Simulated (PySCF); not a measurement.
**C5H6F2O: NMR shifts and electronic excitations in gas and solvents**

Aim: compute the NMR shifts and electronic excitations of C5H6F2O (`C=C=CCOC(F)F`), and see what a dielectric continuum does where one was used.

The runs use PySCF 2.14.0, with density-fitted response routines of our own; the level of theory stands in each step. All values are computed, except where a source is named. Atoms are numbered from 0 throughout.

### 1 The starting structure

14 atoms, charge 0, multiplicity 1; geometry from: GFN2-xTB. The atoms were then displaced at random by about 0.01 Å, so the start is not that level's minimum.

Bonds of the start (Å): C0–C1 1.33, C1–C2 1.31, C2–C3 1.47, C3–O4 1.47, O4–C5 1.33, C5–F6 1.37, C5–F7 1.33, C0–H8 1.05, C0–H9 1.07, C2–H10 1.07, C3–H11 1.10, C3–H12 1.11, C5–H13 1.10.

### 2 Geometry optimisation at PBE0-D3(BJ)/def2-SVP

What the job is given:

```
{"job": {"xc": "PBE0", "basis": "def2-SVP", "d3": "d3bj", "grid": 1, "shake": 0.01, "kind": "geom"}, "charge": 0, "multiplicity": 1}
C      2.506360    -0.923330    -0.038000
C      1.582840     0.024060    -0.126530
C      0.670130     0.963030    -0.186670
C     -0.482330     1.014090     0.716500
O     -1.731920     0.754740    -0.016270
C     -1.877100    -0.497900    -0.439390
F     -2.340870    -1.319670     0.549380
F     -2.778200    -0.523980    -1.415120
H      2.408610    -1.808130    -0.586860
H      3.354490    -0.792260     0.593410
H      0.741650     1.743330    -0.914680
H     -0.416030     0.294330     1.548600
H     -0.685060     2.026040     1.115090
H     -0.959720    -0.969440    -0.807200
```

On the command line:

```bash
$ OMP_NUM_THREADS=1 python probes_run.py task.json out
```

One launch serves the whole session: the jobs run in the order shown.

Output:

```text
step   0  E = -468.13462557  max force = 0.047175
step   1  E = -468.14108986  max force = 0.007528
step   2  E = -468.14146743  max force = 0.003180
step   3  E = -468.14159539  max force = 0.002304
step   4  E = -468.14169282  max force = 0.002160
step   5  E = -468.14173798  max force = 0.002529
step   6  E = -468.14178850  max force = 0.001090
step   7  E = -468.14180428  max force = 0.000383
step   8  E = -468.14182063  max force = 0.000552
step   9  E = -468.14182703  max force = 0.000569
step  10  E = -468.14183412  max force = 0.000205
optimisation converged
```

Run time: 94 s. Hardware: 1 thread of Arm Neoverse V1, shared host; peak memory 0.6 GiB.

Step by step:

```
step  energy from step 0 (eV)  largest force component (eV/Å)
   0                   0.0000                          2.4258
   1                  -0.1759                          0.3871
   2                  -0.1862                          0.1635
   3                  -0.1897                          0.1185
   4                  -0.1923                          0.1111
   5                  -0.1935                          0.1300
   6                  -0.1949                          0.0561
   7                  -0.1953                          0.0197
   8                  -0.1958                          0.0284
   9                  -0.1960                          0.0293
  10                  -0.1962                          0.0105
```

Close pairs (by a distance rule), those that changed most:

```
  bond  before (Å)  after (Å)  change (Å)
 C3–O4       1.472      1.418      -0.054
 C0–H8       1.046      1.095      +0.049
 C2–C3       1.465      1.504      +0.038
 C0–H9       1.065      1.095      +0.030
C2–H10       1.070      1.098      +0.028
 O4–C5       1.330      1.353      +0.023
 C0–C1       1.326      1.307      -0.019
 C5–F6       1.367      1.354      -0.013
```

The next job starts from the end point, and lists it.

```
                         at the end point                value
  point group (found at 0.08 Å tolerance)                   C1
rotational constants (GHz, main isotopes)  4.004, 1.021, 0.944
                        dipole moment (D)                 3.07
```

### 3 NMR shieldings: PBE0/pcSseg-1 in acetone

What the job is given:

```
{"job": {"kind": "nmr", "xc": "PBE0", "basis": "pcSseg-1", "solvent": "acetone", "pop": true}, "charge": 0, "multiplicity": 1}
C      2.636336    -0.846423    -0.041421
C      1.647540     0.001919    -0.141231
C      0.657313     0.856800    -0.225482
C     -0.495131     0.905289     0.738940
O     -1.747866     0.786377     0.086375
C     -2.013670    -0.429953    -0.442973
F     -2.218803    -1.342382     0.536385
F     -3.141643    -0.318476    -1.142513
H      2.605150    -1.816951    -0.547288
H      3.527089    -0.610684     0.550423
H      0.652837     1.596381    -1.036826
H     -0.386665     0.132239     1.516615
H     -0.531146     1.885700     1.235408
H     -1.205581    -0.815106    -1.092977
```

Method: GIAO PBE0/pcSseg-1 NMR shielding, non-relativistic, IEF-PCM acetone.

Output:

```text
coarse grid: 12408 points
cycle   1  E = -468.2571055987  dE =  1.205e+00  |g| = 8.358e-01  |ddm| = 3.421e+00
cycle   2  E = -468.1748177635  dE =  8.229e-02  |g| = 1.130e+00  |ddm| = 1.001e+00
cycle   3  E = -468.3755062010  dE = -2.007e-01  |g| = 5.762e-02  |ddm| = 5.736e-01
cycle   4  E = -468.3760462343  dE = -5.400e-04  |g| = 2.955e-02  |ddm| = 7.227e-02
cycle   5  E = -468.3762395963  dE = -1.934e-04  |g| = 9.188e-03  |ddm| = 2.824e-02
cycle   6  E = -468.3762553634  dE = -1.577e-05  |g| = 2.598e-03  |ddm| = 7.239e-03
cycle   7  E = -468.3762568579  dE = -1.494e-06  |g| = 2.699e-04  |ddm| = 1.873e-03
final grid: 122688 points
cycle   8  E = -468.4479075955  dE = -3.617e-05  |g| = 9.883e-03  |ddm| = 3.187e-02
cycle   9  E = -468.4478955829  dE =  1.201e-05  |g| = 1.321e-02  |ddm| = 1.389e-02
cycle  10  E = -468.4479259494  dE = -3.037e-05  |g| = 1.142e-03  |ddm| = 8.070e-03
cycle  11  E = -468.4479262208  dE = -2.714e-07  |g| = 2.105e-04  |ddm| = 9.234e-04
cycle  12  E = -468.4479262261  dE = -5.375e-09  |g| = 1.117e-04  |ddm| = 1.698e-04
cycle  13  E = -468.4479262282  dE = -2.027e-09  |g| = 1.514e-05  |ddm| = 7.132e-05
cycle  14  E = -468.4479262282  dE = -4.457e-11  |g| = 7.263e-06  |ddm| = 1.762e-05
converged SCF energy = -468.4479262282

GIAO shielding tensors (ppm)
atom      isotropic    diamagn.    paramagn.     s11        s22        s33       span
  0 C      103.805     260.671    -156.867     13.610    129.091    168.713    155.103
  1 C      -39.525     265.747    -305.272    -69.108    -56.961      7.495     76.603
  2 C       94.310     258.780    -164.471     13.241    115.473    154.216    140.976
  3 C      118.336     247.998    -129.663     87.758    108.727    158.522     70.764
  4 O      224.896     397.933    -173.037    176.407    228.728    269.553     93.146
  5 C       64.193     245.683    -181.489     45.722     71.196     75.662     29.941
  6 F      285.335     474.576    -189.241    222.486    264.672    368.848    146.362
  7 F      290.703     468.424    -177.721    200.671    317.694    353.742    153.071
  8 H       25.923      30.166      -4.243     23.948     24.552     29.270      5.323
  9 H       25.956      27.359      -1.403     24.039     24.365     29.464      5.425
 10 H       25.703      30.023      -4.321     23.035     26.492     27.581      4.545
 11 H       26.968      31.369      -4.402     22.769     26.904     31.229      8.460
 12 H       26.577      29.080      -2.503     21.742     26.554     31.436      9.695
 13 H       24.970      29.985      -5.015     21.876     24.792     28.241      6.366
```

It took 21 s on 1 thread of Arm Neoverse V1, shared host; peak memory 0.91 GiB.

Shifts follow as δ = σ(reference) − σ, with reference shieldings (ppm) from runs at the same level and on the same kind of geometry: 1H TMS 31.24, 13C TMS 185.4, 19F CFCl3 180.4, 17O H2O 342.8. The references are single molecules in the same continuum, so shifts against H2O, NH3, PH3, H3PO4 or CFCl3 are not on the usual liquid scales and can be off by tens of ppm. Atoms listed in one row are averaged.

```
   atoms                                              environment  σ (ppm)  δ (ppm)
      C1                              central carbon of an allene    -39.5    225.0
      C5                               sp3 CH bonded to 2 F and O     64.2    121.2
      C2                terminal carbon of a cumulated C=C=C unit     94.3     91.1
      C0                terminal carbon of a cumulated C=C=C unit    103.8     81.6
      C3                              allylic sp3 CH2 bonded to O    118.3     67.1
     H13                hydrogen on an sp3 CH bonded to 2 F and O    24.97     6.27
     H10  hydrogen on a terminal carbon of a cumulated C=C=C unit    25.70     5.54
  H8, H9  hydrogen on a terminal carbon of a cumulated C=C=C unit    25.94     5.30
H11, H12               hydrogen on an allylic sp3 CH2 bonded to O    26.77     4.47
      O4                                             ether oxygen    224.9    117.9
  F6, F7                                  fluorine of a CF2 group    288.0   -107.6
```

The run also stored atomic charges by several schemes (e):

```
 atoms  Mulliken    IAO  Hirshfeld  ESP fit
    C0     -0.18  -0.36      -0.11    -0.55
    C1     -0.11   0.03       0.00     0.10
    C2     -0.30  -0.23      -0.07    -0.34
    C3      0.09  -0.06       0.01     0.14
    O4     -0.50  -0.39      -0.16    -0.40
    C5      0.68   0.61       0.20     0.53
F6, F7     -0.30  -0.31      -0.12    -0.24
```

Mayer bond orders: C0–C1 2.07, C1–C2 1.83, C2–C3 1.06, C3–O4 0.86, O4–C5 1.05, C5–F6 0.95, C5–F7 1.01.

### 4 NMR shieldings: PBE0/pcSseg-1 in benzene

Settings changed since step 3:

```diff
@@ -1,2 +1,2 @@
-{"job": {"kind": "nmr", "xc": "PBE0", "basis": "pcSseg-1", "solvent": "acetone", "pop": true}, "charge": 0, "multiplicity": 1}
+{"job": {"kind": "nmr", "xc": "PBE0", "basis": "pcSseg-1", "solvent": "benzene", "pop": false}, "charge": 0, "multiplicity": 1}
 C      2.636336    -0.846423    -0.041421
```

Level: GIAO PBE0/pcSseg-1 NMR shielding, non-relativistic, IEF-PCM benzene.

Output:

```text
coarse grid: 12408 points
cycle   1  E = -468.2509285140  dE =  1.210e+00  |g| = 8.418e-01  |ddm| = 3.422e+00
cycle   2  E = -468.1630456625  dE =  8.788e-02  |g| = 1.150e+00  |ddm| = 1.039e+00
cycle   3  E = -468.3713284861  dE = -2.083e-01  |g| = 6.061e-02  |ddm| = 5.989e-01
cycle   4  E = -468.3719077971  dE = -5.793e-04  |g| = 3.250e-02  |ddm| = 7.908e-02
cycle   5  E = -468.3721427813  dE = -2.350e-04  |g| = 1.050e-02  |ddm| = 3.260e-02
cycle   6  E = -468.3721650212  dE = -2.224e-05  |g| = 2.751e-03  |ddm| = 8.429e-03
cycle   7  E = -468.3721667919  dE = -1.771e-06  |g| = 4.284e-04  |ddm| = 2.060e-03
final grid: 122688 points
cycle   8  E = -468.4438355841  dE = -3.568e-05  |g| = 1.003e-02  |ddm| = 3.193e-02
cycle   9  E = -468.4438220821  dE =  1.350e-05  |g| = 1.361e-02  |ddm| = 1.447e-02
cycle  10  E = -468.4438543993  dE = -3.232e-05  |g| = 1.187e-03  |ddm| = 8.605e-03
cycle  11  E = -468.4438546900  dE = -2.907e-07  |g| = 2.291e-04  |ddm| = 9.763e-04
cycle  12  E = -468.4438546966  dE = -6.583e-09  |g| = 1.162e-04  |ddm| = 1.856e-04
cycle  13  E = -468.4438546989  dE = -2.271e-09  |g| = 1.941e-05  |ddm| = 8.221e-05
cycle  14  E = -468.4438546990  dE = -7.742e-11  |g| = 9.600e-06  |ddm| = 2.311e-05
converged SCF energy = -468.4438546990

GIAO shielding tensors (ppm)
atom      isotropic    diamagn.    paramagn.     s11        s22        s33       span
  0 C      103.806     260.662    -156.857     13.878    129.251    168.288    154.410
  1 C      -39.862     265.426    -305.287    -68.744    -56.712      5.871     74.615
  2 C       94.071     258.739    -164.668     13.147    115.293    153.773    140.627
  3 C      118.499     247.772    -129.273     88.267    109.009    158.221     69.955
  4 O      223.294     397.316    -174.022    174.531    227.544    267.807     93.276
  5 C       64.489     245.468    -180.979     45.306     71.851     76.310     31.004
  6 F      282.881     474.288    -191.407    220.900    259.939    367.805    146.905
  7 F      287.640     468.102    -180.463    197.756    313.760    351.403    153.646
  8 H       26.046      30.345      -4.299     24.079     24.687     29.371      5.292
  9 H       26.066      27.479      -1.413     24.151     24.520     29.526      5.375
 10 H       25.801      30.118      -4.318     23.154     26.583     27.666      4.513
 11 H       27.022      31.369      -4.347     22.855     26.959     31.254      8.399
 12 H       26.695      29.182      -2.487     21.875     26.693     31.517      9.642
 13 H       25.115      30.267      -5.152     22.060     24.928     28.358      6.298
```

Run time: 20 s. Hardware: 1 thread of Arm Neoverse V1, shared host; peak memory 0.91 GiB.

Key values: δ C1 224.7, C5 120.4, C2 90.8, C0 81.1, H13 6.14, H10 5.45 ppm.

[end of part 1 of 2]
